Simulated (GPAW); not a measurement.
Runs of GPAW 26.7.0 on GdO. It takes space group Pm-3m (No. 221, cubic). Conventional cell: a = 2.802 Å, b = 2.802 Å, c = 2.802 Å, α = 90.00°, β = 90.00°, γ = 90.00°. Around Gd (site symmetry m-3m) lie 8 O at 2.43 Å. O (site symmetry m-3m) has 8 Gd at 2.43 Å as nearest neighbours. The cell comes from a database or a generator and needn't be the stable form of this composition.

```tsv
task	level	U	k mesh	cutoff (eV)	smearing	maxiter	fermi k mesh	start of the occupation matrix	cycles with the matrix held	convergence	mesh quality	gap on the mesh (eV)	pressure (GPa)	moment (μB)
Fermi surface	PBE+D3M(BJ)	-	5 × 5 × 5	680	fermi-dirac 0.01 eV	150	8 × 8 × 8	-	-	-	coarse	none	(a)	7.09
single point from a typed occupation	r2SCAN+U	Gd f U = 5 eV	7 × 7 × 7	600	gaussian 0.05 eV	120	-	spherical	11	density=0.0001 energy=1e-05	not flagged	none	45.5	7.22
single point from a typed occupation	r2SCAN+U	Gd f U = 7 eV	7 × 7 × 7	600	gaussian 0.05 eV	120	-	random	14	density=0.0001 energy=1e-05	not flagged	none	47.1	7.33
single point from a typed occupation	r2SCAN+U	Gd f U = 5 eV	7 × 7 × 7	600	gaussian 0.05 eV	120	-	diagonal	16	density=0.0001 energy=1e-05	not flagged	none	45.3	7.22
single point from a typed occupation	r2SCAN+U	Gd f U = 5 eV	7 × 7 × 7	600	gaussian 0.05 eV	120	-	atoms	-	density=0.0001 energy=1e-05	not flagged	none	45.4	7.22
```

Alike in all rows: potentials or basis GPAW PAW data sets (gpaw-data 1.2.1), pw; spin collinear, ferromagnetic start; cell as given.

**Question.** Fill in the values left out.

**Answer.** (a) 14.3.

Caveats: some runs use coarse meshes; the cutoff is short for stress and forces, so pressures can be off by a GPa or more; one-centre terms of the f shell are cut off; spin-orbit coupling is left out, which moves the levels of the heavy elements; a cell with one magnetic atom can't hold antiferromagnetic order, which such compounds often take; the pressure on the cell as given is tens of GPa (some runs); the PAW data sets were made with another functional, which shifts forces and pressure a little (some runs); the occupation matrix was held by a function in the script for the first cycles and then freed (some runs).

A k mesh can miss the band edges, and the runs leave out spin-orbit coupling on Gd.

A gap of «none» marks a metal or a gap under the smearing width.

Time and hardware: 5 timed runs behind this needed 55 s to 22 min of wall time each (median 15 min), on one thread of Intel Xeon Platinum 8259CL (Skylake/Cascade Lake) or Intel Xeon at 2.5 GHz (Skylake/Cascade Lake). The hosts were shared with other jobs, which can slow a run.
